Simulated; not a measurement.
# Te2Pd3: further runs on a relaxed guess, part 2 of 3

The task, for Te2Pd3: see whether it has a gap, which orbitals make up the states near it and how charge is shared, tighten the relaxation, test it by its phonons and see how the gap depends on the level of theory.

DFT PBE, scalar-relativistic, plane waves, PAW.

### 5 Tight relaxation for the response runs, on the response runs' mesh and smearing

input.yaml

```yaml
crystal:
  lattice:
    - [4.1033958, 0.0, 0.0]
    - [0.0, 4.1033958, 0.0]
    - [0.0, 0.0, 6.4124078]
  atoms:
    - { symbol: Te, position: [0.0, 0.0, 0.715903] }
    - { symbol: Te, position: [0.5, 0.5, 0.288314] }
    - { symbol: Pd, position: [0.5, 0.0, 0.981075] }
    - { symbol: Pd, position: [0.0, 0.5, 0.981075] }
    - { symbol: Pd, position: [0.0, 0.0, 0.303633] }
basis:
  ecutwfc: 420
kpoints:
  mp_grid: { grid: [10, 10, 6] }
hamiltonian:
  xc: pbe
scf:
  occupations: { method: fermi_dirac, width: 0.15 }
output:
  forces: true
  stress: true
  eigenvalues: true
relax:
  adjacent_minimum: "off"
  f_tol: 0.001
  max_steps: 60
  cell: { stress_tol: 0.01 }
```

The run is started by

```bash
$ dft run input.yaml --threads 1 --pin off --max-ram 3072MiB --backend cpu --events-out ev --progress --plain --runs-dir out
```

Output:

```text
Warning: RAYON_NUM_THREADS=1 ignored (pool sized by the plan → 1); use --threads N
band count auto-derived: 53 (N_el = 86.0; filled up to band 43; 52 by the electrons, moments and atoms)
Engine: dft, x86_64-unknown-linux-gnu
Pseudopotentials: kind: paw
Pseudopotential: Te, paw, valence charge 16, recommended cutoff 420 eV (normal), Te.paw
Pseudopotential: Pd, paw, valence charge 18, recommended cutoff 420 eV (normal), Pd.paw
Functional definition: PBE
  parameter kappa = 0.804
  parameter beta = 0.06672455060314922
  exchange = pbe_x(kappa = kappa, mu = beta*pi^2/3)
  correlation = pbe_c(beta = beta)
Crystal: 5 atoms, lattice volume = 107.971 Å³
Basis set: ecut = 420 eV, 2133 PW (Γ), exchange–correlation on 60×60×90 points (8 copies of the dense FFT grid, shifted against one another)
Bands: 53, of which v1, the nominal top of the filled ones, is band 43 counted from 1 (42 counted from 0)
Symmetry: 8 space group operations
Space group: P4mm (ITA 99), of the structure as read, at distance tolerance 4.8e-5 Å
k-points: 84 of 600 (time reversal used)
Non-local potential: Te, projectors of the file, l = 0: 2, l = 1: 2, l = 2: 2, l = 3: 2
Non-local potential: Pd, projectors of the file, l = 0: 2, l = 1: 2, l = 2: 2, l = 3: 1
PAW form: soft (Blöchl's): semilocal exchange-correlation on the pseudo side does not see the compensation charge
PAW one-centre angular grid: Te, 590 points (default); XC on 64 Gauss nodes
PAW one-centre angular grid: Pd, 590 points (default); XC on 64 Gauss nodes
Initial density: superposition of atomic densities (neutral atoms: chi_scale 0, normalization atom), corrected by the library's trained network
Initial wavefunctions: pseudopotential atomic-orbital guess
Functional: x = pbe(κ = 0.804, μ = 0.2195149727645171), c = pbe(β = 0.06672455060314922)
SCF iter   1: F=—  HF=-34880.064279 eV  |F-HF|=—  |Δ(HF+E_count)|=         —  Δρ=3.32e-3  dr2=1.37e-2  ethr=1.77e-3  ⟨swp⟩=6.8  Hψ=17389  notcnv=0  defer=105
preconditioner: auto → LDOS  [metal: Δε(μ)=0.004 eV  Ē_g=8.803 eV  σ=0.150 eV  W_gap=0.01  n_scr=36 (ndim 8)  ℏωp=23.2 eV  f_vac=0.059  D(μ)=3.91/eV (n_scr^D=36)  β→1.0]
SCF iter   2: F=—  HF=-34880.065600 eV  |F-HF|=—  |Δ(HF+E_count)|=   1.32e-3  Δρ=9.32e-4  dr2=1.03e-3  ethr=1.60e-5  ⟨swp⟩=2.1  Hψ=6876  notcnv=0  defer=107
SCF iter   3: F=—  HF=-34880.065530 eV  |F-HF|=—  |Δ(HF+E_count)|=   7.03e-5  Δρ=5.70e-4  dr2=3.34e-4  ethr=1.20e-6  ⟨swp⟩=2.0  Hψ=7197  notcnv=0  defer=107
SCF iter   4: F=—  HF=-34880.065427 eV  |F-HF|=—  |Δ(HF+E_count)|=   1.02e-4  Δρ=1.15e-4  dr2=3.33e-5  ethr=3.89e-7  ⟨swp⟩=2.0  Hψ=6953  notcnv=0  defer=107
SCF iter   5: F=—  HF=-34880.065413 eV  |F-HF|=—  |Δ(HF+E_count)|=   1.41e-5  Δρ=4.30e-5  dr2=2.22e-6  ethr=3.87e-8  ⟨swp⟩=2.0  Hψ=6958  notcnv=0  defer=107
SCF iter   6: F=—  HF=-34880.065413 eV  |F-HF|=—  |Δ(HF+E_count)|=   6.42e-8  Δρ=1.13e-5  dr2=2.56e-7  ethr=2.58e-9  ⟨swp⟩=2.0  Hψ=5988  notcnv=0  defer=107
SCF iter   7: F=-34880.065413 eV  HF=-34880.065413 eV  |F-HF|=8.98e-9  |Δ(HF+E_count)|=   1.20e-8  Δρ=4.13e-6  dr2=2.15e-8  ethr=1.16e-10  ⟨swp⟩=10.6  Hψ=18858  notcnv=0
SCF 1 converged in 7 iterations: F = -34880.065413 eV  dr2 = 2.15e-8
relax step   1: F+E_penalty+E_count = -34880.06541319 eV  Δ(F+E_penalty+E_count) = +0.000e0 eV  max|allowed force component| = 2.397e-2 eV/Å  Δτ_max = 0.0000 Å  P = +0.202 GPa  Ω = 107.971 Å³  (7 SCF iters, dr2 threshold 1.00e-7 eV, accepted)
Crystal: 5 atoms, lattice volume = 108.628 Å³
Initial density: handed on by an earlier stage of this run
Initial wavefunctions: those handed on with the density
iter 1 solved again at ethr=9.45e-7 eV; its pass at ethr=3.10e-3 eV (dr2=8.13e-4 eV) is discarded
SCF iter   1: F=—  HF=-34880.065748 eV  |F-HF|=—  |Δ(HF+E_count)|=         —  Δρ=8.98e-4  dr2=9.94e-4  ethr=9.45e-7  ⟨swp⟩=2.7  Hψ=19262  notcnv=0
preconditioner: auto → LDOS  [metal: Δε(μ)=0.016 eV  Ē_g=8.776 eV  σ=0.150 eV  W_gap=0.03  n_scr=36 (ndim 8)  ℏωp=23.1 eV  f_vac=0.061  D(μ)=3.92/eV (n_scr^D=36)  β→1.0]
SCF iter   2: F=—  HF=-34880.065601 eV  |F-HF|=—  |Δ(HF+E_count)|=   1.47e-4  Δρ=3.26e-4  dr2=1.06e-4  ethr=9.45e-7  ⟨swp⟩=2.0  Hψ=5925  notcnv=0
SCF iter   3: F=—  HF=-34880.065595 eV  |F-HF|=—  |Δ(HF+E_count)|=   5.73e-6  Δρ=2.10e-4  dr2=5.43e-5  ethr=1.24e-7  ⟨swp⟩=2.0  Hψ=7948  notcnv=0
SCF iter   4: F=—  HF=-34880.065584 eV  |F-HF|=—  |Δ(HF+E_count)|=   1.12e-5  Δρ=7.92e-5  dr2=8.37e-6  ethr=6.31e-8  ⟨swp⟩=2.0  Hψ=5519  notcnv=0
SCF iter   5: F=—  HF=-34880.065583 eV  |F-HF|=—  |Δ(HF+E_count)|=   1.59e-6  Δρ=1.99e-5  dr2=6.34e-7  ethr=9.73e-9  ⟨swp⟩=2.0  Hψ=5710  notcnv=0
SCF iter   6: F=-34880.065582 eV  HF=-34880.065582 eV  |F-HF|=1.63e-8  |Δ(HF+E_count)|=   1.26e-7  Δρ=3.35e-6  dr2=2.35e-8  ethr=1.78e-10  ⟨swp⟩=6.2  Hψ=17726  notcnv=0
SCF 2 converged in 6 iterations: F = -34880.065582 eV  dr2 = 2.35e-8
relax step   2: F+E_penalty+E_count = -34880.06558246 eV  Δ(F+E_penalty+E_count) = -1.693e-4 eV  max|allowed force component| = 1.351e-2 eV/Å  Δτ_max = 0.0108 Å  P = -0.205 GPa  Ω = 108.628 Å³  energy of the carried Pulay correction = -1.920e-4 eV  (6 SCF iters, dr2 threshold 1.53e-7 eV, accepted)
Crystal: 5 atoms, lattice volume = 108.393 Å³
iter 1 solved again at ethr=1.20e-7 eV; its pass at ethr=3.10e-3 eV (dr2=1.03e-4 eV) is discarded
SCF iter   1: F=—  HF=-34880.065824 eV  |F-HF|=—  |Δ(HF+E_count)|=         —  Δρ=2.42e-4  dr2=1.32e-4  ethr=1.20e-7  ⟨swp⟩=2.0  Hψ=17890  notcnv=0
preconditioner: auto → LDOS  [metal: Δε(μ)=0.016 eV  Ē_g=8.783 eV  σ=0.150 eV  W_gap=0.03  n_scr=36 (ndim 8)  ℏωp=23.1 eV  f_vac=0.060  D(μ)=3.92/eV (n_scr^D=36)  β→1.0]
SCF iter   2: F=—  HF=-34880.065820 eV  |F-HF|=—  |Δ(HF+E_count)|=   3.82e-6  Δρ=9.41e-5  dr2=1.10e-5  ethr=1.20e-7  ⟨swp⟩=2.0  Hψ=5689  notcnv=0
SCF iter   3: F=—  HF=-34880.065818 eV  |F-HF|=—  |Δ(HF+E_count)|=   1.80e-6  Δρ=6.81e-5  dr2=6.52e-6  ethr=1.28e-8  ⟨swp⟩=2.0  Hψ=7948  notcnv=0
SCF iter   4: F=-34880.065817 eV  HF=-34880.065817 eV  |F-HF|=1.25e-7  |Δ(HF+E_count)|=   1.37e-6  Δρ=8.76e-6  dr2=1.50e-7  ethr=1.88e-10  ⟨swp⟩=5.1  Hψ=21462  notcnv=0
SCF 3 converged in 4 iterations: F = -34880.065817 eV  dr2 = 1.50e-7
relax step   3: F+E_penalty+E_count = -34880.06581659 eV  Δ(F+E_penalty+E_count) = -2.341e-4 eV  max|allowed force component| = 6.882e-3 eV/Å  Δτ_max = 0.0009 Å  P = -0.008 GPa  Ω = 108.393 Å³  energy of the carried Pulay correction = -1.236e-4 eV  (4 SCF iters, dr2 threshold 1.62e-7 eV, accepted)
Crystal: 5 atoms, lattice volume = 108.373 Å³
iter 1 solved again at ethr=7.02e-9 eV; its pass at ethr=3.10e-3 eV (dr2=6.04e-6 eV) is discarded
SCF iter   1: F=—  HF=-34880.065819 eV  |F-HF|=—  |Δ(HF+E_count)|=         —  Δρ=5.94e-5  dr2=5.57e-6  ethr=7.02e-9  ⟨swp⟩=3.0  Hψ=18323  notcnv=0
preconditioner: auto → LDOS  [metal: Δε(μ)=0.016 eV  Ē_g=8.785 eV  σ=0.150 eV  W_gap=0.03  n_scr=36 (ndim 8)  ℏωp=23.1 eV  f_vac=0.060  D(μ)=3.92/eV (n_scr^D=36)  β→1.0]
SCF iter   2: F=—  HF=-34880.065833 eV  |F-HF|=—  |Δ(HF+E_count)|=   1.41e-5  Δρ=3.64e-5  dr2=2.09e-6  ethr=6.48e-9  ⟨swp⟩=2.0  Hψ=7350  notcnv=0
SCF iter   3: F=—  HF=-34880.065832 eV  |F-HF|=—  |Δ(HF+E_count)|=   5.78e-7  Δρ=1.12e-5  dr2=3.63e-7  ethr=2.43e-9  ⟨swp⟩=2.0  Hψ=7350  notcnv=0
SCF iter   4: F=—  HF=-34880.065832 eV  |F-HF|=—  |Δ(HF+E_count)|=   6.78e-8  Δρ=5.08e-6  dr2=4.78e-8  ethr=4.22e-10  ⟨swp⟩=2.0  Hψ=5924  notcnv=0
SCF iter   5: F=-34880.065832 eV  HF=-34880.065832 eV  |F-HF|=2.75e-9  |Δ(HF+E_count)|=   7.28e-9  Δρ=1.01e-6  dr2=3.27e-9  ethr=4.55e-12  ⟨swp⟩=4.9  Hψ=19714  notcnv=0
SCF 4 converged in 5 iterations: F = -34880.065832 eV  dr2 = 3.27e-9
relax step   4: F+E_penalty+E_count = -34880.06583203 eV  Δ(F+E_penalty+E_count) = -1.544e-5 eV  max|allowed force component| = 7.277e-4 eV/Å  Δτ_max = 0.0006 Å  P = +0.001 GPa  Ω = 108.373 Å³  energy of the carried Pulay correction = -1.176e-4 eV  (5 SCF iters, dr2 threshold 3.91e-9 eV, accepted)
Initial wavefunctions: pseudopotential atomic-orbital guess (no wavefunctions were taken with the density)
iter 1 solved again at ethr=3.59e-8 eV; its pass at ethr=3.10e-3 eV (dr2=3.09e-5 eV) is discarded
SCF iter   1: F=—  HF=-34880.065748 eV  |F-HF|=—  |Δ(HF+E_count)|=         —  Δρ=1.16e-4  dr2=3.12e-7  ethr=3.59e-8  ⟨swp⟩=4.4  Hψ=31538  notcnv=0
preconditioner: auto → LDOS  [metal: Δε(μ)=0.016 eV  Ē_g=8.786 eV  σ=0.150 eV  W_gap=0.03  n_scr=36 (ndim 8)  ℏωp=23.1 eV  f_vac=0.060  D(μ)=3.92/eV (n_scr^D=36)  β→1.0]
SCF iter   2: F=—  HF=-34880.065951 eV  |F-HF|=—  |Δ(HF+E_count)|=   2.02e-4  Δρ=2.24e-6  dr2=3.10e-9  ethr=3.63e-10  ⟨swp⟩=2.0  Hψ=6345  notcnv=0
SCF iter   3: F=—  HF=-34880.065951 eV  |F-HF|=—  |Δ(HF+E_count)|=  8.00e-11  Δρ=1.60e-6  dr2=2.30e-9  ethr=3.60e-12  ⟨swp⟩=2.0  Hψ=8186  notcnv=0
SCF iter   4: F=—  HF=-34880.065951 eV  |F-HF|=—  |Δ(HF+E_count)|=  7.35e-10  Δρ=3.68e-7  dr2=1.37e-10  ethr=2.68e-12  ⟨swp⟩=2.4  Hψ=7020  notcnv=0
SCF iter   5: F=—  HF=-34880.065951 eV  |F-HF|=—  |Δ(HF+E_count)|=  1.46e-11  Δρ=1.82e-7  dr2=4.13e-11  ethr=1.00e-12  ⟨swp⟩=1.0  Hψ=4452  notcnv=0
SCF iter   6: F=-34880.065951 eV  HF=-34880.065951 eV  |F-HF|=0.00e0  |Δ(HF+E_count)|=  1.46e-11  Δρ=3.15e-8  dr2=1.54e-12  ethr=1.00e-12  ⟨swp⟩=6.4  Hψ=21836  notcnv=0
SCF 5 converged in 6 iterations: F = -34880.065951 eV  dr2 = 1.54e-12
relax step   5: F+E_penalty+E_count = -34880.06595065 eV  Δ(F+E_penalty+E_count) = -1.186e-4 eV  max|allowed force component| = 7.269e-4 eV/Å  Δτ_max = 0.0000 Å  P = -0.000 GPa  Ω = 108.373 Å³  stress off target by 8.36e-3 GPa  SCF on the basis re-selected at this cell (its energy is not comparable with the rows above)  (6 SCF iters)
basis re-selected at this cell: Δ(F+E_penalty+E_count) = -1.186e-4 eV, ΔP = -0.001 GPa vs the last step (what re-selecting the basis moved, of the pressure what is left beyond the Pulay correction that the steps carried, after the strain that the cell walked since its last selection, with what the two solves' SCF thresholds leave and, on support functions, any second-order correction that the steps lacked; it is no measure of the basis error at this ecutwfc). This SCF's stress stands 8.36e-3 GPa from its target on what of the cell is left free (relax.cell.stress_tol is 1.00e-2 GPa) and its largest allowed force component is 7.27e-4 eV/Å (relax.f_tol is 1.00e-3 eV/Å): within both
SCF converged after 6 iterations
Free energy (F): -34880.065951 eV
Harris-Foulkes:  -34880.065951 eV  (|F-HF|=0.00e0)
Internal energy: -34879.780087 eV  (E = F + TS)
E sigma→0 (E₀):  -34879.923019 eV
Entropy (-TS):   -0.285863 eV (-57.173 meV/atom)
Fermi energy:    13.890000 eV
--- Per-component energies (eV) ---
  E_band       = -1124.874768
  E_kinetic    = 1904.930547
  E_local      = -10255.848192  (includes V_loc(G=0)·N_el)
  E_nonlocal   = 33.885683
  E_hartree    = 4894.217865
  E_xc         = -754.243227
  E_vxc        = -842.812416  (∫ρ·V_xc dr)
  E_paw        = -20579.061421  (= ΣΔE_a)
  E_vpaw       = -1753.466453  (= ΣTr[D̂ρ^β])
  E_aug_tail   = 0.000237  (compensation charges beyond the density's cutoff)
  E_ewald      = -10123.661581
  E_smearing   = -0.285863  (= −TS)
  E_closure    = 0.000000  (closes the sum)
  Σ components = -34880.065951   (vs F -34880.065951, Δ=0.00e0)
--- Forces (eV/Å), atoms counted from 1 ---
  atom   1  Te     0.00000000    -0.00000000    -0.00072692
  atom   2  Te    -0.00000000     0.00000000    -0.00062783
  atom   3  Pd    -0.00000000    -0.00000000     0.00055338
  atom   4  Pd     0.00000000     0.00000000     0.00055338
  atom   5  Pd     0.00000000    -0.00000000     0.00024790
  max |Σ_I F_I| component: 8.43e-8 eV/Å
--- Stress (GPa, compression-positive) ---
        0.004026       0.000000      -0.000000
        0.000000       0.004026      -0.000000
       -0.000000      -0.000000      -0.008360
  P = ⅓ Tr σ = -0.0001 GPa (-0.001 kbar)
--- Band table (eV; the first three rows and the last of 84) ---
  k-point 0: bands = ["-70.5300", "-70.5126", "-70.3174", "-36.3477", "-36.3413", "-36.3413", "-36.3181", "-36.1592", "-36.1592", "-36.1162", "-36.0507", "-36.0507", "-23.6371", "-23.6336", "-23.6041", "-23.6041", "-23.5939", "-23.5498", "-23.5490", "-23.5490", "-23.5449", "-23.5373", "1.1369", "2.2001", "7.8549", "9.1061", "9.1061", "9.1853", "9.6135", "10.2525", "10.4632", "10.7296", "10.7296", "11.3304", "11.3590", "11.6322", "11.6322", "12.1406", "12.4215", "12.4570", "12.4570", "13.2377", "13.7668", "14.9905", "14.9905", "15.1680", "18.3144", "18.8800", "19.9060", "19.9060", "20.3388", "22.5179", "22.6279"]
  k-point 1: bands = ["-70.5300", "-70.5126", "-70.3174", "-36.3477", "-36.3413", "-36.3413", "-36.3181", "-36.1592", "-36.1592", "-36.1162", "-36.0507", "-36.0507", "-23.6371", "-23.6336", "-23.6041", "-23.6041", "-23.5939", "-23.5497", "-23.5490", "-23.5490", "-23.5449", "-23.5373", "1.1980", "2.1239", "7.8096", "9.0794", "9.1149", "9.1149", "9.6140", "10.2672", "10.7223", "10.7473", "10.7473", "11.3294", "11.3657", "11.4905", "11.4905", "12.1199", "12.4185", "12.6136", "12.6136", "13.2377", "13.5611", "14.9372", "14.9372", "15.5658", "18.2523", "18.8585", "19.9937", "19.9937", "20.2142", "21.3898", "22.9165"]
  k-point 2: bands = ["-70.5300", "-70.5126", "-70.3174", "-36.3477", "-36.3413", "-36.3413", "-36.3181", "-36.1592", "-36.1592", "-36.1163", "-36.0506", "-36.0506", "-23.6370", "-23.6336", "-23.6041", "-23.6041", "-23.5939", "-23.5497", "-23.5490", "-23.5490", "-23.5449", "-23.5373", "1.3659", "1.9257", "7.7355", "8.9198", "9.1327", "9.1327", "9.6151", "10.2977", "10.8080", "10.8080", "11.0189", "11.2457", "11.2457", "11.3273", "11.6296", "12.0764", "12.4135", "12.8783", "12.8783", "13.1787", "13.2377", "14.8122", "14.8122", "16.3450", "18.1886", "18.8134", "19.8958", "20.0382", "20.2269", "20.2269", "23.1814"]
  k-point 83: bands = ["-70.5212", "-70.5212", "-70.3175", "-36.3958", "-36.3333", "-36.3333", "-36.2539", "-36.2448", "-36.1150", "-36.1136", "-36.0508", "-36.0508", "-23.6345", "-23.6329", "-23.6046", "-23.6046", "-23.5922", "-23.5500", "-23.5500", "-23.5478", "-23.5415", "-23.5382", "2.3254", "2.3719", "8.4499", "8.4499", "9.2101", "9.4676", "9.4676", "9.9782", "10.2466", "10.3677", "10.3677", "11.1869", "11.4947", "11.4947", "11.6706", "11.6706", "11.7267", "11.9636", "12.1636", "12.2056", "12.2691", "13.7101", "13.7101", "18.3631", "18.9257", "18.9541", "19.5874", "19.5874", "20.0917", "20.5778", "20.5778"]
--- Relaxed structure (4 steps of the walk, 4 accepted, 1 SCFs on fresh bases) ---
  F+E_penalty+E_count = -34880.06595065 eV   max|allowed force component| = 7.269e-4 eV/Å   (the final SCF, on the basis selected at the relaxed cell)
  cell:  # Å, volume = 108.3727 Å³
    - [4.112225594067977, 0.0, 1.3256395381876817e-32]
    - [0.0, 4.112225594067977, 0.0]
    - [2.0715869803890445e-32, 0.0, 6.40864498894545]
  atoms:
    - { symbol: Te, position: [3.621037366404558e-33, 0.0, 0.7162787711041387] }
    - { symbol: Te, position: [0.5, 0.5, 0.2868191483895583] }
    - { symbol: Pd, position: [0.5, 0.0, 0.9816760773310743] }
    - { symbol: Pd, position: [1.0278771007681119e-33, 0.5, 0.9816760773310743] }
    - { symbol: Pd, position: [-2.8559964192575157e-33, 0.0, 0.3035499258441551] }
```

Run time: 3.6 min. Hardware: 1 thread of Intel Xeon Platinum 8259CL at 2.50GHz (Skylake/Cascade Lake), shared host; peak memory 0.65 GiB.

Relaxation path:

```
step  energy from step 1 (eV/cell)  largest force component (eV/Å)  pressure (GPa)  volume (Å³)
   1                        0.0000                          0.0240            0.20       107.97
   2                       -0.0002                          0.0135           -0.20       108.63
   3                       -0.0004                          0.0069           -0.01       108.39
   4                       -0.0004                          0.0007            0.00       108.37
   5                       -0.0005                          0.0007            0.00       108.37
```

Step 1 is the start. Step 5 repeats the geometry before it on a plane-wave basis chosen anew for that cell, so its energy need not be comparable with the rows above.

|  | before | after | change |
| --- | --- | --- | --- |
| a (Å) | 4.103 | 4.112 | +0.2 % |
| b (Å) | 4.103 | 4.112 | +0.2 % |
| c (Å) | 6.412 | 6.409 | -0.1 % |
| volume (Å³/atom) | 21.59 | 21.67 | +0.4 % |
| shortest distance (Å) | 2.644 | 2.645 | +0.1 % |
| space group (0.01 Å) | P4mm | P4mm | same |

The run keeps the 8 symmetry operations of the start, so it could not have lowered the symmetry.

### 6 Phonons on a q mesh

input.yaml

```yaml
crystal:
  lattice:
    - [4.1122255941, 0.0, 0.0]
    - [0.0, 4.1122255941, 0.0]
    - [0.0, 0.0, 6.4086449889]
  atoms:
    - { symbol: Te, position: [0.0, 0.0, 0.7162787711] }
    - { symbol: Te, position: [0.5, 0.5, 0.2868191484] }
    - { symbol: Pd, position: [0.5, 0.0, 0.9816760773] }
    - { symbol: Pd, position: [0.0, 0.5, 0.9816760773] }
    - { symbol: Pd, position: [0.0, 0.0, 0.3035499258] }
basis:
  ecutwfc: 420
kpoints:
  mp_grid: { grid: [10, 10, 6] }
hamiltonian:
  xc: pbe
scf:
  occupations: { method: fermi_dirac, width: 0.15 }
output:
  eigenvalues: true
phonons:
  method: dfpt
  eigenvectors: true
  qmesh: [2, 2, 1]
  temperatures: { t_max: 1000, t_step: 100 }
  qpath:
    path:
      - [[0.0, 0.0, 0.0], [0.0, 0.5, 0.0], [0.5, 0.5, 0.0], [0.0, 0.0, 0.0], [0.0, 0.0, 0.5], [0.0, 0.5, 0.5], [0.5, 0.5, 0.5], [0.0, 0.0, 0.5]]
      - [[0.0, 0.5, 0.0], [0.0, 0.5, 0.5]]
      - [[0.5, 0.5, 0.0], [0.5, 0.5, 0.5]]
    npoints: 8
```

The run is started by

```bash
$ dft run input.yaml --threads 1 --pin off --max-ram 3072MiB --backend cpu --events-out ev --progress --plain --runs-dir out
```

Output:

```text
Warning: RAYON_NUM_THREADS=1 ignored (pool sized by the plan → 1); use --threads N
band count auto-derived: 53 (N_el = 86.0; filled up to band 43; 52 by the electrons, moments and atoms)
[... 9 set-up lines as earlier in the session ...]
Crystal: 5 atoms, lattice volume = 108.373 Å³
Basis set: ecut = 420 eV, 2133 PW (Γ), exchange–correlation on 60×60×90 points (8 copies of the dense FFT grid, shifted against one another)
Bands: 53, of which v1, the nominal top of the filled ones, is band 43 counted from 1 (42 counted from 0)
[... 1 set-up line as earlier in the session ...]
k-points: 84 of 600 (time reversal used)
[... 8 set-up lines as earlier in the session ...]
SCF iter   1: F=—  HF=-34880.064814 eV  |F-HF|=—  |Δ(HF+E_count)|=         —  Δρ=3.29e-3  dr2=1.37e-2  ethr=1.77e-3  ⟨swp⟩=6.7  Hψ=17376  notcnv=0  defer=98
preconditioner: auto → LDOS  [metal: Δε(μ)=0.008 eV  Ē_g=8.788 eV  σ=0.150 eV  W_gap=0.01  n_scr=36 (ndim 8)  ℏωp=23.1 eV  f_vac=0.060  D(μ)=3.94/eV (n_scr^D=36)  β→1.0]
SCF iter   2: F=—  HF=-34880.066118 eV  |F-HF|=—  |Δ(HF+E_count)|=   1.30e-3  Δρ=9.30e-4  dr2=1.05e-3  ethr=1.59e-5  ⟨swp⟩=2.1  Hψ=6880  notcnv=0  defer=101
SCF iter   3: F=—  HF=-34880.066051 eV  |F-HF|=—  |Δ(HF+E_count)|=   6.73e-5  Δρ=5.74e-4  dr2=3.43e-4  ethr=1.22e-6  ⟨swp⟩=2.0  Hψ=7189  notcnv=0  defer=101
SCF iter   4: F=—  HF=-34880.065945 eV  |F-HF|=—  |Δ(HF+E_count)|=   1.06e-4  Δρ=1.17e-4  dr2=3.51e-5  ethr=3.99e-7  ⟨swp⟩=2.0  Hψ=6955  notcnv=0  defer=101
SCF iter   5: F=—  HF=-34880.065938 eV  |F-HF|=—  |Δ(HF+E_count)|=   6.68e-6  Δρ=4.31e-5  dr2=2.31e-6  ethr=4.08e-8  ⟨swp⟩=2.0  Hψ=6787  notcnv=0  defer=101
SCF iter   6: F=—  HF=-34880.065951 eV  |F-HF|=—  |Δ(HF+E_count)|=   1.23e-5  Δρ=1.13e-5  dr2=2.55e-7  ethr=2.69e-9  ⟨swp⟩=2.0  Hψ=5969  notcnv=0  defer=101
SCF iter   7: F=—  HF=-34880.065951 eV  |F-HF|=—  |Δ(HF+E_count)|=   9.99e-9  Δρ=4.21e-6  dr2=2.28e-8  ethr=2.97e-10  ⟨swp⟩=2.0  Hψ=5984  notcnv=0  defer=101
SCF iter   8: F=—  HF=-34880.065951 eV  |F-HF|=—  |Δ(HF+E_count)|=   1.93e-9  Δρ=1.17e-6  dr2=2.10e-9  ethr=2.65e-11  ⟨swp⟩=2.0  Hψ=5992  notcnv=0  defer=101
SCF iter   9: F=—  HF=-34880.065951 eV  |F-HF|=—  |Δ(HF+E_count)|=  2.18e-11  Δρ=3.20e-7  dr2=9.06e-11  ethr=2.44e-12  ⟨swp⟩=2.0  Hψ=5945  notcnv=0  defer=101
SCF iter  10: F=-34880.065951 eV  HF=-34880.065951 eV  |F-HF|=7.28e-12  |Δ(HF+E_count)|=  5.09e-11  Δρ=1.04e-7  dr2=9.75e-12  ethr=1.00e-12  ⟨swp⟩=12.2  Hψ=23631  notcnv=0
SCF 1 converged in 10 iterations: F = -34880.065951 eV  dr2 = 9.75e-12
phonons: the bands overlap, so this run is a metal and interpolates without the dipole-dipole term. If the crystal is really an insulator or semiconductor, its LO-TO splitting is missing
NSCF: frozen V_eff on 84 k-points
NSCF: frozen V_eff on 144 k-points
DFPT response loops at q = (0, 0, 0) (fractional): preconditioner auto → Kerker (q_TF=auto, 2.625 Å⁻¹) (partly filled bands, converged f_vac=0.060); β = 1.00, the filter's whole step (`scf.mixing.beta` (0.50) is not read by the response loops under this deck's `scf.mixing.preconditioner`; to damp them name `kerker` or `kerker_dos`, under which they read `scf.mixing.beta`, and type it under 1.00, their step now; both keys bind the ground state too); Broyden in place of MSR1
NSCF: frozen V_eff on 288 k-points
DFPT response loops at q = (0, -0.5, 0) (fractional): mixed as the last ones told, above
```

Run time: 25 min. Hardware: 1 thread of Intel Xeon Platinum 8259CL at 2.50GHz (Skylake/Cascade Lake), shared host.

The run hit its time limit, so its numbers aren't used.

(Continued in part 3 of 3.)
